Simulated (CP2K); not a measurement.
# BNH3OF (SMILES NB(O)F): PBE/TZV2P-MOLOPT-PBE-GTH (core potential)

What is the energy change on altering one bond length of BNH3OF at PBE/TZV2P-MOLOPT-PBE-GTH (core potential)? 

The calculation is run with CP2K 2026.2.

## 1. The molecule

The species is BNH3OF (7 atoms), meant as a singlet with charge 0. As SMILES, `NB(O)F`. The coordinates come from a PBE0-D4/def2-TZVP relaxation. This is one conformer, not always the lowest.

Bond lengths: N1–B2 1.406 Å, B2–O3 1.363 Å, B2–F4 1.337 Å, N1–H5 1.004 Å, N1–H6 1.003 Å, O3–H7 0.957 Å. Angles: N1–B2–O3 125.7°, N1–B2–F4 118.3°, O3–B2–F4 116.0°, B2–N1–H5 121.1°, B2–N1–H6 124.7°, B2–O3–H7 114.6°, H5–N1–H6 114.2°.

## 2. The energy at PBE/TZV2P-MOLOPT-PBE-GTH (core potential)

molecule.xyz reads:

```xyz
7

N     -0.531800     0.753400    -0.032100
B      0.039300    -0.505700    -0.288800
O      1.106300    -1.044300     0.367000
F     -0.494800    -1.258200    -1.256300
H     -1.320400     1.081700    -0.559700
H     -0.210100     1.394300     0.668500
H      1.472700    -0.489200     1.055700
```

job.inp reads:

```
&global
  project_name job
  run_type ENERGY
  print_level MEDIUM
&end global

&force_eval
  method QUICKSTEP
  &dft
    basis_set_file_name BASIS_MOLOPT_UZH
    potential_file_name POTENTIAL_UZH
    charge 0
    multiplicity 1
    &qs
      method GPW
      eps_default 1.0E-10
    &end qs
    ! plane-wave cutoff in Ry
    &mgrid
      cutoff 400
      rel_cutoff 50
      ngrids 4
    &end mgrid
    &poisson
      periodic NONE
      poisson_solver MULTIPOLE
    &end poisson
    ! self-consistent field
    &scf
      scf_guess ATOMIC
      eps_scf 1.0E-06
      max_scf 40
      &ot ON
        minimizer DIIS
        preconditioner FULL_SINGLE_INVERSE
      &end ot
      &outer_scf
        eps_scf 1.0E-06
        max_scf 5
      &end outer_scf
    &end scf
    &xc
      &xc_functional PBE
      &end xc_functional
    &end xc
    ! extra output
    &print
      &moments
        periodic F
        reference COM
        max_moment 1
      &end moments
      &mo_cubes
        nlumo 5
        nhomo -1
        write_cube F
      &end mo_cubes
      &hirshfeld OFF
      &end hirshfeld
    &end print
  &end dft
  ! atoms, cell and kinds
  &subsys
    ! box in angstrom
    &cell
      abc [angstrom] 9.8 9.7 9.3
      periodic NONE
    &end cell
    &topology
      coord_file_name molecule.xyz
      coord_file_format XYZ
      &center_coordinates
      &end center_coordinates
    &end topology
    &kind N
      basis_set TZV2P-MOLOPT-PBE-GTH-q5
      potential GTH-PBE-q5
    &end kind
    &kind B
      basis_set TZV2P-MOLOPT-PBE-GTH-q3
      potential GTH-PBE-q3
    &end kind
    &kind O
      basis_set TZV2P-MOLOPT-PBE-GTH-q6
      potential GTH-PBE-q6
    &end kind
    &kind F
      basis_set TZV2P-MOLOPT-PBE-GTH-q7
      potential GTH-PBE-q7
    &end kind
    &kind H
      basis_set TZV2P-MOLOPT-PBE-GTH-q1
      potential GTH-PBE-q1
    &end kind
  &end subsys
&end force_eval
```

Launch:

```sh
$ OMP_NUM_THREADS=1 cp2k.psmp -i job.inp > job.out 2>&1
```

What it wrote:

```text
CP2K| version string:                                       CP2K version 2026.2
[...]
 GLOBAL| Method name                                                        CP2K
[...]
 GLOBAL| Run type                                                         ENERGY
[...]
 DFT| Spin restricted Kohn-Sham (RKS) calculation                            RKS
 DFT| Multiplicity                                                             1
[...]
 DFT| Charge                                                                   0
[...]
 FUNCTIONAL| PBE:
 QS| Method:                                                                 GPW
[...]
 QS| Density cutoff [a.u.]:                                                200.0
[...]
 QS| Relative density cutoff [a.u.]:                                        25.0
[...]
                             - Atoms:                                          7
[...]
                             - Spherical basis functions:                    158
[...]
 Number of electrons:                                                         24
[...]
     1 OT DIIS     0.80E-01    1.1     0.12559057       -51.9744345810 -5.20E+01
[...]
     3 OT DIIS     0.80E-01    1.1     0.00000041       -54.9760191495 -6.86E-10
  *** SCF run converged in     3 steps ***
[...]
  Overlap energy of the core charge distribution:               0.00000261980453
  Self energy of the core charge distribution:               -141.01577013750713
  Core Hamiltonian energy:                                     41.18087079381227
  Hartree energy:                                              57.81850893722562
  Exchange-correlation energy:                                -12.95963136284508
  Total energy:                                               -54.97601914950982
[...]
                     Mulliken Population Analysis
 #  Atom  Element  Kind  Atomic population                           Net charge
       1     N        1          5.235716                             -0.235716
       2     B        2          2.117588                              0.882412
       3     O        3          6.361807                             -0.361807
       4     F        4          7.321391                             -0.321391
       5     H        5          1.010032                             -0.010032
       6     H        5          1.018712                             -0.018712
       7     H        5          0.934755                              0.065245
 # Total charge                             24.000000                  0.000000
[...]
  Dipole moment [Debye]
    X= -0.3043710E-01 Y=  0.2964990E+01 Z=  0.1831881E+01  Total=      3.4853808
[...]
 HOMO - LUMO gap [eV] :    6.559731
 ENERGY| Total FORCE_EVAL ( QS ) energy [hartree]            -54.976019149509824
[...]
```

It took 49 s on 1 thread of Arm Neoverse V1, shared host; peak memory 0.73 GiB.

## 3. The distorted shape, same level

qs.inp reads:

```
&FORCE_EVAL
  METHOD QS
  &DFT
    BASIS_SET_FILE_NAME BASIS_MOLOPT_UZH
    POTENTIAL_FILE_NAME POTENTIAL_UZH
    CHARGE 0
    MULTIPLICITY 1
    ! Quickstep
    &QS
      METHOD GPW
      EPS_DEFAULT 1.0E-10
    &END
    &MGRID
      CUTOFF 400
      REL_CUTOFF 50
      NGRIDS 4
    &END
    ! no periodic images
    &POISSON
      PERIODIC NONE
      POISSON_SOLVER MULTIPOLE
    &END
    ! self-consistent field
    &SCF
      SCF_GUESS ATOMIC
      EPS_SCF 1.0E-06
      MAX_SCF 80
      ADDED_MOS 5
      &DIAGONALIZATION
        ALGORITHM STANDARD
      &END
      &MIXING
        METHOD BROYDEN_MIXING
        ALPHA 0.3
        NBUFFER 8
      &END
    &END
    ! exchange and correlation
    &XC
      &XC_FUNCTIONAL PBE
      &END
    &END
    ! extra output
    &PRINT
      &MOMENTS
        PERIODIC F
        REFERENCE COM
        MAX_MOMENT 1
      &END
      &MO ON
        ENERGIES T
        OCCUPATION_NUMBERS T
        NDIGITS 6
        &EACH
          QS_SCF 0
        &END
        ADD_LAST NUMERIC
      &END
      &HIRSHFELD OFF
      &END
    &END
  &END
  &SUBSYS
    ! vacuum box
    &CELL
      ABC [angstrom] 10.2 10.7 9.3
      PERIODIC NONE
    &END
    &COORD
      N     -0.988700     1.760725     0.173269
      B      0.039300    -0.505700    -0.288800
      O      1.106300    -1.044300     0.367000
      F     -0.494800    -1.258200    -1.256300
      H     -1.777300     2.089025    -0.354331
      H     -0.667000     2.401625     0.873869
      H      1.472700    -0.489200     1.055700
    &END
    &TOPOLOGY
      &CENTER_COORDINATES
      &END
    &END
    &KIND N
      BASIS_SET TZV2P-MOLOPT-PBE-GTH-q5
      POTENTIAL GTH-PBE-q5
    &END
    &KIND B
      BASIS_SET TZV2P-MOLOPT-PBE-GTH-q3
      POTENTIAL GTH-PBE-q3
    &END
    &KIND O
      BASIS_SET TZV2P-MOLOPT-PBE-GTH-q6
      POTENTIAL GTH-PBE-q6
    &END
    &KIND F
      BASIS_SET TZV2P-MOLOPT-PBE-GTH-q7
      POTENTIAL GTH-PBE-q7
    &END
    &KIND H
      BASIS_SET TZV2P-MOLOPT-PBE-GTH-q1
      POTENTIAL GTH-PBE-q1
    &END
  &END
&END
&GLOBAL
  PROJECT_NAME qs
  RUN_TYPE ENERGY
  PRINT_LEVEL MEDIUM
&END
```

Launch:

```sh
$ OMP_NUM_THREADS=1 cp2k.psmp qs.inp > qs.out
```

What it wrote:

```text
CP2K| version string:                                       CP2K version 2026.2
[...]
 GLOBAL| Method name                                                        CP2K
[...]
 GLOBAL| Run type                                                         ENERGY
[...]
 DFT| Spin restricted Kohn-Sham (RKS) calculation                            RKS
 DFT| Multiplicity                                                             1
[...]
 DFT| Charge                                                                   0
[...]
 FUNCTIONAL| PBE:
 QS| Method:                                                                 GPW
[...]
 QS| Density cutoff [a.u.]:                                                200.0
[...]
 QS| Relative density cutoff [a.u.]:                                        25.0
[...]
                             - Atoms:                                          7
[...]
                             - Spherical basis functions:                    158
[...]
 Number of electrons:                                                         24
[...]
     1 NoMix/Diag. 0.30E+00    1.3     1.44675754       -54.4422270143 -5.44E+01
[...]
    22 Broy./Diag. 0.30E+00    1.6     0.00000092       -54.7924259418  3.28E-06
  *** SCF run converged in    22 steps ***
[...]
  Overlap energy of the core charge distribution:               0.00000175122369
  Self energy of the core charge distribution:               -141.01577013750713
  Core Hamiltonian energy:                                     40.51509196808723
  Hartree energy:                                              58.41446607680662
  Exchange-correlation energy:                                -12.70621560036289
  Total energy:                                               -54.79242594175248
[...]
                     Mulliken Population Analysis
 #  Atom  Element  Kind  Atomic population                           Net charge
       1     N        1          5.377956                             -0.377956
       2     B        2          2.150367                              0.849633
       3     O        3          6.314815                             -0.314815
       4     F        4          7.257143                             -0.257143
       5     H        5          0.988795                              0.011205
       6     H        5          0.994277                              0.005723
       7     H        5          0.916646                              0.083354
 # Total charge                             24.000000                 -0.000000
[...]
  Dipole moment [Debye]
    X=  0.1718890E+01 Y= -0.5232926E+00 Z=  0.1274154E+01  Total=      2.2026996
 ENERGY| Total FORCE_EVAL ( QS ) energy [hartree]            -54.792425941752477
[...]
```

It took 37 s on 1 thread of Arm Neoverse V1, shared host; peak memory 1.5 GiB.

## 4. Outcome

Level: PBE/TZV2P-MOLOPT-PBE-GTH (core potential).

| quantity | value |
| --- | --- |
| first shape: total energy | -54.97602 Eh |
| first shape: dipole moment | 3.49 D |
| first shape: HOMO energy | -6.64 eV |
| first shape: LUMO energy | -0.08 eV |
| first shape: HOMO–LUMO gap | 6.56 eV |
| distorted shape: total energy | -54.79243 Eh |
| distorted shape: dipole moment | 2.20 D |
| distorted shape: HOMO energy | -4.43 eV |
| distorted shape: LUMO energy | -3.55 eV |
| distorted shape: HOMO–LUMO gap | 0.88 eV |
| energy change with the N1–B2 bond stretched from 1.406 to 2.531 Å | 4.996 eV |

In words: With the N1–B2 bond stretched from 1.406 to 2.531 Å the energy rises by 5.00 eV (115 kcal/mol). The first shape isn't relaxed at this level, so the change isn't measured from a minimum. A restricted reference can't describe the breaking bond well at this length.
